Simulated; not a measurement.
**Be2H2 (singlet): trial inputs and their diagnosis at scale of all distances = 1.284**

1 input is run for Be2H2 (singlet) as typed; the log has to tell whether the result can be used and what must change.

Method: the settings change from run to run; program: unnamed code, Gaussian basis.

## 1. The system

The geometry derives from a PBE0/def2-TZVP stationary point (not a proven minimum). All distances are scaled together.

4 atoms, charge 0, spin multiplicity 1.

Atoms are counted from 1 here; the program's logs count them from 0.

No contacts short enough for the rule that draws bonds.

## 2. Input 1

Contents of in.yaml:

```yaml
crystal:
  periodic: [false, false, false]
  atoms:
    - {symbol: Be, position_ang: [0.000000, 0.000000, 1.351705]}
    - {symbol: Be, position_ang: [0.000000, 0.000000, -1.351705]}
    - {symbol: H, position_ang: [0.000000, 0.000000, 3.081918]}
    - {symbol: H, position_ang: [0.000000, 0.000000, -3.081918]}
basis:
  gaussian: {orbitals: cc-pVDZ}
correlation: {method: sc_nevpt2, electrons: outside_noble_gas, active_space: {window: {electrons: 2, orbitals: 2}, places: [1, 2]}}
```

The run is started by

```sh
> dft run in.yaml --threads 1 --pin off --events-out ev --progress --plain --max-ram 2393MiB
```

The log of the run:

```text
Error: invalid value for `correlation.active_space`: name one of window, places and ras
```


**Diagnosis.** The run was refused. The active space is defined twice. Cure: keep one definition.

## 3. How the runs ended

```csv
input,level,ended,cause,time
1,"NEVPT2(2,2)/cc-pVDZ",refused,the active space is defined twice,0.03 s
```

1 refused.

The run behind this (4 atoms in its input) lasted 0.03 s of wall time on one thread of AMD EPYC 9R45. The host was shared, so the time is rough. The program was a development build.
